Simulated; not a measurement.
# YSb: the cell at several levels of theory, part 2 of 3

The system is YSb in the zincblende structure, a generated structure that needn't be the ground state.

Plane waves. The steps go on from the part before.

**4. PBEsol: cell and atoms**

Start: the result of step 2.

Contents of input.yaml:

```yaml
crystal:
  lattice:
    - [0.0, 3.4765685996, 3.4765685996]
    - [3.4765685996, 0.0, 3.4765685996]
    - [3.4765685996, 3.4765685996, 0.0]
  atoms:
    - { symbol: "Y", position: [0.0, 0.0, 0.0] }
    - { symbol: Sb, position: [0.25, 0.25, 0.25] }
kpoints:
  mp_grid: { grid: [6, 6, 6] }
hamiltonian:
  xc: pbesol
scf:
  occupations: { method: fermi_dirac, width: 0.02 }
relax:
  f_tol: 0.005
  cell: {}
output:
  write_density: true
  write_potential: true
  elf: true
  volumetric_format: npy
```

On the command line:

```console
$ dft run input.yaml --threads 2 --pin off --max-ram 2211MiB --backend cpu --events-out ev --progress --plain --runs-dir out
```

Log:

```text
Warning: RAYON_NUM_THREADS=2 ignored (pool sized by the plan → 2); use --threads N
Engine: dft, aarch64-unknown-linux-gnu
Pseudopotentials: kind: paw
Pseudopotential: Y, paw, valence charge 11, recommended cutoff 420 eV (normal), Y.paw
Pseudopotential: Sb, paw, valence charge 15, recommended cutoff 420 eV (normal), Sb.paw
Functional definition: PBEsol
  exchange = pbesol_x
  correlation = pbesol_c
Crystal: 2 atoms, lattice volume = 84.039 Å³
Basis set: ecut = 420 eV, 1639 PW (Γ), exchange–correlation on 72×72×72 points (8 copies of the dense FFT grid, shifted against one another)
Bands: 17, of which v1, the nominal top of the filled ones, is band 13 counted from 1 (12 counted from 0)
Symmetry: 24 space group operations
Space group: F-43m (ITA 216), of the structure as read, at distance tolerance 4.4e-5 Å
k-points: 16 of 216 (time reversal used)
Non-local potential: Y, projectors of the file, l = 0: 3, l = 1: 2, l = 2: 2, l = 3: 1
Non-local potential: Sb, projectors of the file, l = 0: 2, l = 1: 2, l = 2: 2, l = 3: 2
PAW form: soft (Blöchl's): semilocal exchange-correlation on the pseudo side does not see the compensation charge
PAW frozen core: Y, regenerated for the run's functional, and the local potential with it (the file was generated under x = pbe(κ = 0.804, μ = 0.2195149727645171), c = pbe(β = 0.06672455060314922))
PAW frozen core: Sb, regenerated for the run's functional, and the local potential with it (the file was generated under x = pbe(κ = 0.804, μ = 0.2195149727645171), c = pbe(β = 0.06672455060314922))
PAW one-centre angular grid: Y, 590 points (default); XC on 64 Gauss nodes
PAW one-centre angular grid: Sb, 590 points (default); XC on 64 Gauss nodes
Initial density: superposition of atomic densities (neutral atoms: chi_scale 0, normalization atom), corrected by the library's trained network
Initial wavefunctions: pseudopotential atomic-orbital guess
Functional: x = pbesol(κ = 0.804, μ = 0.12345679012345678), c = pbesol(β = 0.046)
SCF iter   1: F=—  HF=-10204.273892 eV  |F-HF|=—  |Δ(HF+E_count)|=         —  Δρ=3.03e-3  dr2=6.67e-3  ethr=1.77e-3  ⟨swp⟩=5.9  Hψ=1395  notcnv=0
preconditioner: auto → none  [insulator: Δε(μ)=1.405 eV  Ē_g=5.490 eV  σ=0.020 eV  W_gap=1.00  n_scr=14 (ndim 8)  ℏωp=11.5 eV  f_vac=0.055  D(μ)=0.00/eV (n_scr^D=0)  ε∞_Penn≈5.4]
SCF iter   2: F=—  HF=-10204.273458 eV  |F-HF|=—  |Δ(HF+E_count)|=   4.35e-4  Δρ=1.36e-3  dr2=9.55e-4  ethr=2.57e-5  ⟨swp⟩=2.5  Hψ=598  notcnv=0
SCF iter   3: F=—  HF=-10204.273745 eV  |F-HF|=—  |Δ(HF+E_count)|=   2.87e-4  Δρ=5.10e-4  dr2=2.65e-4  ethr=3.67e-6  ⟨swp⟩=2.9  Hψ=531  notcnv=0
SCF iter   4: F=—  HF=-10204.273722 eV  |F-HF|=—  |Δ(HF+E_count)|=   2.29e-5  Δρ=1.68e-4  dr2=1.40e-5  ethr=1.02e-6  ⟨swp⟩=2.3  Hψ=376  notcnv=0
SCF iter   5: F=—  HF=-10204.273731 eV  |F-HF|=—  |Δ(HF+E_count)|=   8.73e-6  Δρ=1.58e-5  dr2=1.97e-7  ethr=5.40e-8  ⟨swp⟩=2.0  Hψ=317  notcnv=0
SCF iter   6: F=-10204.273731 eV  HF=-10204.273731 eV  |F-HF|=2.51e-10  |Δ(HF+E_count)|=   9.80e-8  Δρ=2.93e-6  dr2=5.26e-9  ethr=3.85e-10  ⟨swp⟩=9.0  Hψ=1629  notcnv=0
SCF 1 converged in 6 iterations: F = -10204.273731 eV  dr2 = 5.26e-9
relax step   1: F+E_penalty+E_count = -10204.27373097 eV  Δ(F+E_penalty+E_count) = +0.000e0 eV  max|allowed force component| = 1.284e-16 eV/Å  Δτ_max = 0.0000 Å  P = -1.521 GPa  Ω = 84.039 Å³  (6 SCF iters, dr2 threshold 1.00e-7 eV, accepted)
Crystal: 2 atoms, lattice volume = 79.265 Å³
Basis set: ecut = 420 eV, 1471 PW (Γ), exchange–correlation on 72×72×72 points (8 copies of the dense FFT grid, shifted against one another)
Initial density: handed on by an earlier stage of this run
Initial wavefunctions: those handed on with the density
iter 1 solved again at ethr=2.20e-5 eV; its pass at ethr=3.10e-3 eV (dr2=5.72e-3 eV) is discarded
SCF iter   1: F=—  HF=-10204.288928 eV  |F-HF|=—  |Δ(HF+E_count)|=         —  Δρ=1.85e-3  dr2=5.88e-3  ethr=2.20e-5  ⟨swp⟩=1.9  Hψ=1805  notcnv=0
preconditioner: auto → none  [insulator: Δε(μ)=1.322 eV  Ē_g=5.600 eV  σ=0.020 eV  W_gap=1.00  n_scr=14 (ndim 8)  ℏωp=11.8 eV  f_vac=0.024  D(μ)=0.00/eV (n_scr^D=0)  ε∞_Penn≈5.4]
SCF iter   2: F=—  HF=-10204.287483 eV  |F-HF|=—  |Δ(HF+E_count)|=   1.45e-3  Δρ=8.33e-4  dr2=8.32e-4  ethr=2.20e-5  ⟨swp⟩=2.6  Hψ=449  notcnv=0
SCF iter   3: F=—  HF=-10204.287372 eV  |F-HF|=—  |Δ(HF+E_count)|=   1.11e-4  Δρ=3.65e-4  dr2=1.09e-4  ethr=3.20e-6  ⟨swp⟩=2.1  Hψ=352  notcnv=0
SCF iter   4: F=—  HF=-10204.287393 eV  |F-HF|=—  |Δ(HF+E_count)|=   2.03e-5  Δρ=1.33e-4  dr2=1.66e-5  ethr=4.18e-7  ⟨swp⟩=2.4  Hψ=384  notcnv=0
SCF iter   5: F=—  HF=-10204.287395 eV  |F-HF|=—  |Δ(HF+E_count)|=   2.55e-6  Δρ=2.69e-5  dr2=5.90e-7  ethr=6.40e-8  ⟨swp⟩=2.0  Hψ=332  notcnv=0
SCF iter   6: F=-10204.287395 eV  HF=-10204.287395 eV  |F-HF|=3.74e-9  |Δ(HF+E_count)|=   2.99e-7  Δρ=3.16e-6  dr2=4.70e-9  ethr=7.69e-10  ⟨swp⟩=8.8  Hψ=1601  notcnv=0
SCF 2 converged in 6 iterations: F = -10204.287395 eV  dr2 = 4.70e-9
relax step   2: F+E_penalty+E_count = -10204.28739542 eV  Δ(F+E_penalty+E_count) = -1.366e-2 eV  max|allowed force component| = 1.023e-16 eV/Å  Δτ_max = 0.0000 Å  P = +0.736 GPa  Ω = 79.265 Å³  energy of the carried Pulay correction = +3.546e-4 eV  (6 SCF iters, dr2 threshold 2.00e-7 eV, accepted)
Crystal: 2 atoms, lattice volume = 80.761 Å³
Basis set: ecut = 420 eV, 1591 PW (Γ), exchange–correlation on 72×72×72 points (8 copies of the dense FFT grid, shifted against one another)
iter 1 solved again at ethr=2.40e-6 eV; its pass at ethr=3.10e-3 eV (dr2=6.25e-4 eV) is discarded
SCF iter   1: F=—  HF=-10204.290630 eV  |F-HF|=—  |Δ(HF+E_count)|=         —  Δρ=6.04e-4  dr2=6.56e-4  ethr=2.40e-6  ⟨swp⟩=2.0  Hψ=1858  notcnv=0
preconditioner: auto → none  [insulator: Δε(μ)=1.371 eV  Ē_g=5.596 eV  σ=0.020 eV  W_gap=1.00  n_scr=14 (ndim 8)  ℏωp=11.7 eV  f_vac=0.042  D(μ)=0.00/eV (n_scr^D=0)  ε∞_Penn≈5.4]
SCF iter   2: F=—  HF=-10204.290477 eV  |F-HF|=—  |Δ(HF+E_count)|=   1.53e-4  Δρ=2.78e-4  dr2=1.00e-4  ethr=2.40e-6  ⟨swp⟩=2.0  Hψ=437  notcnv=0
SCF iter   3: F=—  HF=-10204.290463 eV  |F-HF|=—  |Δ(HF+E_count)|=   1.43e-5  Δρ=1.22e-4  dr2=1.29e-5  ethr=3.86e-7  ⟨swp⟩=2.2  Hψ=372  notcnv=0
SCF iter   4: F=—  HF=-10204.290465 eV  |F-HF|=—  |Δ(HF+E_count)|=   2.20e-6  Δρ=3.97e-5  dr2=1.45e-6  ethr=4.95e-8  ⟨swp⟩=2.3  Hψ=366  notcnv=0
SCF iter   5: F=-10204.290465 eV  HF=-10204.290465 eV  |F-HF|=2.62e-8  |Δ(HF+E_count)|=   3.09e-7  Δρ=7.78e-6  dr2=4.20e-8  ethr=7.69e-10  ⟨swp⟩=9.0  Hψ=1729  notcnv=0
SCF 3 converged in 5 iterations: F = -10204.290465 eV  dr2 = 4.20e-8
relax step   3: F+E_penalty+E_count = -10204.29046524 eV  Δ(F+E_penalty+E_count) = -3.070e-3 eV  max|allowed force component| = 1.139e-16 eV/Å  Δτ_max = 0.0000 Å  P = -0.043 GPa  Ω = 80.761 Å³  energy of the carried Pulay correction = +2.412e-4 eV  (5 SCF iters, dr2 threshold 2.00e-7 eV, accepted)
Initial wavefunctions: pseudopotential atomic-orbital guess (no wavefunctions were taken with the density)
iter 1 solved again at ethr=7.05e-7 eV; its pass at ethr=3.10e-3 eV (dr2=1.83e-4 eV) is discarded
SCF iter   1: F=—  HF=-10204.290201 eV  |F-HF|=—  |Δ(HF+E_count)|=         —  Δρ=2.33e-5  dr2=7.91e-8  ethr=7.05e-7  ⟨swp⟩=3.1  Hψ=2065  notcnv=0
eigensolver tolerance schedule: the retry pair's looser diagonalisation over-reported the residual by 2314.77 of it (diagonalisation noise at 1.11 of the residual, at the tolerance the schedule requests for it); recorded, not acted on — ethr = c·dr2/N_el stays at c = 1.0e-1
preconditioner: auto → none  [insulator: Δε(μ)=1.364 eV  Ē_g=5.583 eV  σ=0.020 eV  W_gap=1.00  n_scr=14 (ndim 8)  ℏωp=11.7 eV  f_vac=0.038  D(μ)=0.00/eV (n_scr^D=0)  ε∞_Penn≈5.4]
SCF iter   2: F=—  HF=-10204.290198 eV  |F-HF|=—  |Δ(HF+E_count)|=   2.22e-6  Δρ=1.18e-5  dr2=2.05e-8  ethr=3.04e-10  ⟨swp⟩=3.0  Hψ=551  notcnv=0
SCF iter   3: F=—  HF=-10204.290198 eV  |F-HF|=—  |Δ(HF+E_count)|=   4.43e-8  Δρ=1.59e-6  dr2=1.83e-9  ethr=7.87e-11  ⟨swp⟩=2.0  Hψ=464  notcnv=0
SCF iter   4: F=—  HF=-10204.290198 eV  |F-HF|=—  |Δ(HF+E_count)|=  6.49e-10  Δρ=4.38e-7  dr2=1.08e-10  ethr=7.03e-12  ⟨swp⟩=2.0  Hψ=464  notcnv=0
SCF iter   5: F=—  HF=-10204.290198 eV  |F-HF|=—  |Δ(HF+E_count)|=  1.82e-12  Δρ=1.44e-7  dr2=4.04e-11  ethr=1.00e-12  ⟨swp⟩=6.0  Hψ=1136  notcnv=0
SCF iter   6: F=-10204.290198 eV  HF=-10204.290198 eV  |F-HF|=1.82e-12  |Δ(HF+E_count)|=  9.09e-12  Δρ=4.36e-8  dr2=2.35e-12  ethr=1.00e-12  ⟨swp⟩=6.0  Hψ=1135  notcnv=0
SCF 4 converged in 6 iterations: F = -10204.290198 eV  dr2 = 2.35e-12
relax step   4: F+E_penalty+E_count = -10204.29019848 eV  Δ(F+E_penalty+E_count) = +2.668e-4 eV  max|allowed force component| = 1.162e-16 eV/Å  Δτ_max = 0.0000 Å  P = -0.041 GPa  Ω = 80.761 Å³  stress off target by 4.14e-2 GPa  SCF on the basis re-selected at this cell (its energy is not comparable with the rows above)  (6 SCF iters)
basis re-selected at this cell: Δ(F+E_penalty+E_count) = +2.668e-4 eV, ΔP = +0.001 GPa vs the last step (what re-selecting the basis moved, of the pressure what is left beyond the Pulay correction that the steps carried, after the strain that the cell walked since its last selection, with what the two solves' SCF thresholds leave and, on support functions, any second-order correction that the steps lacked; it is no measure of the basis error at this ecutwfc). This SCF's stress stands 4.14e-2 GPa from its target on what of the cell is left free (relax.cell.stress_tol is 5.00e-2 GPa) and its largest allowed force component is 1.16e-16 eV/Å (relax.f_tol is 5.00e-3 eV/Å): within both
SCF converged after 6 iterations
Free energy (F): -10204.290198 eV
Harris-Foulkes:  -10204.290198 eV  (|F-HF|=1.82e-12)
Internal energy: -10204.290198 eV  (E = F + TS)
E sigma→0 (E₀):  -10204.290198 eV
Fermi energy:    6.038795 eV
--- Per-component energies (eV) ---
  E_band       = -364.831908
  E_kinetic    = 512.641662
  E_local      = -2768.621278  (includes V_loc(G=0)·N_el)
  E_nonlocal   = 416.724243
  E_hartree    = 1160.265889
  E_xc         = -308.820954
  E_vxc        = -294.339428  (∫ρ·V_xc dr)
  E_paw        = -7274.699074  (= ΣΔE_a)
  E_vpaw       = -551.768880  (= ΣTr[D̂ρ^β])
  E_aug_tail   = 0.000001  (compensation charges beyond the density's cutoff)
  E_ewald      = -1942.261317
  E_core_change = 0.480630  (= ΣΔE_core)
  E_smearing   = -0.000000  (= −TS)
  E_closure    = -0.000000  (closes the sum)
  Σ components = -10204.290198   (vs F -10204.290198, Δ=0.00e0)
--- Forces (eV/Å), atoms counted from 1 ---
  atom   1  Y      0.00000000    -0.00000000    -0.00000000
  atom   2  Sb     0.00000000     0.00000000     0.00000000
  max |Σ_I F_I| component: 1.84e-16 eV/Å
--- Stress (GPa, compression-positive) ---
       -0.041414      -0.000000      -0.000000
       -0.000000      -0.041414       0.000000
       -0.000000       0.000000      -0.041414
  P = ⅓ Tr σ = -0.0414 GPa (-0.414 kbar)
--- Band table (eV; the first three rows and the last of 16) ---
  k-point 0: bands = ["-36.8404", "-21.3426", "-21.3426", "-21.3426", "-21.3138", "-21.3138", "-16.8255", "-16.8255", "-16.8255", "-2.6822", "4.7848", "4.7848", "4.7848", "8.1166", "8.1166", "8.1466", "11.6343"]
  k-point 1: bands = ["-36.8401", "-21.3419", "-21.3419", "-21.3399", "-21.3138", "-21.3138", "-16.8386", "-16.8277", "-16.8277", "-2.5469", "4.3494", "4.8574", "4.8574", "8.0205", "8.0205", "8.9332", "10.5464"]
  k-point 2: bands = ["-36.8397", "-21.3406", "-21.3406", "-21.3345", "-21.3138", "-21.3138", "-16.8646", "-16.8321", "-16.8321", "-2.2579", "3.7851", "4.9776", "4.9776", "8.0922", "8.0922", "8.8139", "9.9846"]
  k-point 15: bands = ["-36.8391", "-21.3379", "-21.3373", "-21.3306", "-21.3146", "-21.3133", "-16.8747", "-16.8485", "-16.8457", "-1.9057", "3.7672", "4.6783", "5.2809", "6.7936", "8.0497", "8.5735", "9.0763"]
--- Relaxed structure (3 steps of the walk, 3 accepted, 1 SCFs on fresh bases) ---
  F+E_penalty+E_count = -10204.29019848 eV   max|allowed force component| = 1.162e-16 eV/Å   (the final SCF, on the basis selected at the relaxed cell)
  cell:  # Å, volume = 80.7612 Å³
    - [2.1910099741451035e-33, 3.430763934427442, 3.430763934427442]
    - [3.430763934427442, 6.267307600461576e-33, 3.430763934427442]
    - [3.430763934427442, 3.430763934427442, 7.744965490001297e-33]
  atoms:
    - { symbol: Y, position: [-1.4172511294491868e-33, 1.4911143804953986e-33, 1.463415661353069e-33] }
    - { symbol: Sb, position: [0.24999999999999997, 0.24999999999999997, 0.24999999999999997] }
```

Wall time 5.6 s (2 threads of Arm Neoverse V1, shared host); peak memory 0.36 GiB.

Step by step:

| step | energy change (meV/atom) | largest force (eV/Å) | pressure (GPa) | volume (Å³/atom) |
| --- | --- | --- | --- | --- |
| 1 | 0.0 | 0.0000 | -1.52 | 42.020 |
| 2 | -6.8 | 0.0000 | 0.74 | 39.632 |
| 3 | -8.4 | 0.0000 | -0.04 | 40.381 |
| 4 | -8.2 | 0.0000 | -0.04 | 40.381 |

Step 4 solves the same cell on a plane-wave basis chosen anew, so the energy can jump there without a move.

The table lists every geometry solved, with passes on a fresh basis, whose energies don't compare exactly with the rows above.

```
                       before   after   change
                a (Å)   6.953   6.862  -1.32 %
     volume (Å³/atom)  42.020  40.381  -3.90 %
shortest distance (Å)   3.011   2.971  -1.32 %
          space group   F-43m   F-43m     same
```

Axes a, b and c in the maps are those of this run's conventional cell (a, b, c = 6.862, 6.862, 6.862 Å).

Density in a lattice plane of the grid's cell (edges 6.86 and 6.86 Å, at 0.000 of the third edge), which holds Y.

Values in e/Å³, 12 rows by 12 columns:
```
2.80 1.31 0.16 0.06 0.04 0.02 0.02 0.02 0.04 0.06 0.16 1.30
0.23 0.16 0.11 0.09 0.06 0.04 0.03 0.04 0.06 0.09 0.11 0.16
0.05 0.06 0.09 0.10 0.09 0.06 0.05 0.06 0.09 0.10 0.09 0.06
0.03 0.04 0.06 0.09 0.11 0.16 0.23 0.16 0.11 0.09 0.06 0.04
0.02 0.02 0.04 0.06 0.16 1.31 2.80 1.30 0.16 0.06 0.04 0.02
0.01 0.02 0.03 0.05 0.23 2.80 3.13 2.80 0.23 0.05 0.03 0.02
0.02 0.02 0.04 0.06 0.16 1.30 2.80 1.31 0.16 0.06 0.04 0.02
0.03 0.04 0.06 0.09 0.11 0.16 0.23 0.16 0.11 0.09 0.06 0.04
0.05 0.06 0.09 0.10 0.09 0.06 0.05 0.06 0.09 0.10 0.09 0.06
0.23 0.16 0.11 0.09 0.06 0.04 0.03 0.04 0.06 0.09 0.11 0.16
2.80 1.30 0.16 0.06 0.04 0.02 0.02 0.02 0.04 0.06 0.16 1.31
3.13 2.80 0.23 0.05 0.03 0.02 0.01 0.02 0.03 0.05 0.23 2.80
```
Columns run along the first of these edges and rows up along the second, over one cell in 12 and 12 even steps from the bottom left corner. Atoms in the plane (fractional): Y at (0.00, 0.00), Y at (0.50, 0.50).

ELF in the same plane.

Values, 12 rows by 12 columns:
```
0.85 0.80 0.10 0.20 0.21 0.08 0.03 0.08 0.20 0.20 0.10 0.80
0.19 0.10 0.28 0.61 0.51 0.21 0.07 0.21 0.51 0.61 0.28 0.10
0.05 0.20 0.61 0.69 0.61 0.20 0.05 0.20 0.61 0.69 0.61 0.20
0.07 0.20 0.51 0.61 0.28 0.10 0.18 0.10 0.27 0.61 0.51 0.20
0.03 0.08 0.20 0.20 0.10 0.80 0.85 0.80 0.10 0.20 0.21 0.08
0.02 0.03 0.07 0.05 0.19 0.85 0.34 0.85 0.18 0.05 0.07 0.03
0.03 0.08 0.20 0.20 0.10 0.80 0.85 0.80 0.10 0.20 0.21 0.08
0.07 0.21 0.51 0.61 0.28 0.10 0.19 0.10 0.28 0.61 0.51 0.21
0.05 0.20 0.61 0.69 0.61 0.20 0.05 0.20 0.61 0.69 0.61 0.20
0.18 0.10 0.27 0.61 0.51 0.20 0.07 0.20 0.51 0.61 0.28 0.10
0.85 0.80 0.10 0.20 0.21 0.08 0.03 0.08 0.20 0.20 0.10 0.80
0.34 0.85 0.18 0.05 0.07 0.03 0.02 0.03 0.07 0.05 0.19 0.85
```
Columns run along the first of these edges and rows up along the second, over one cell in 12 and 12 even steps from the bottom left corner. Atoms in the plane (fractional): Y at (0.00, 0.00), Y at (0.50, 0.50).

Both are smooth fields of the valence electrons: close to the nuclei they are not physical.

Outside the cores ELF peaks at 0.72 beside Sb, off the lines to its neighbours, 1.5 Å from Sb.

(Continued in part 3 of 3.)
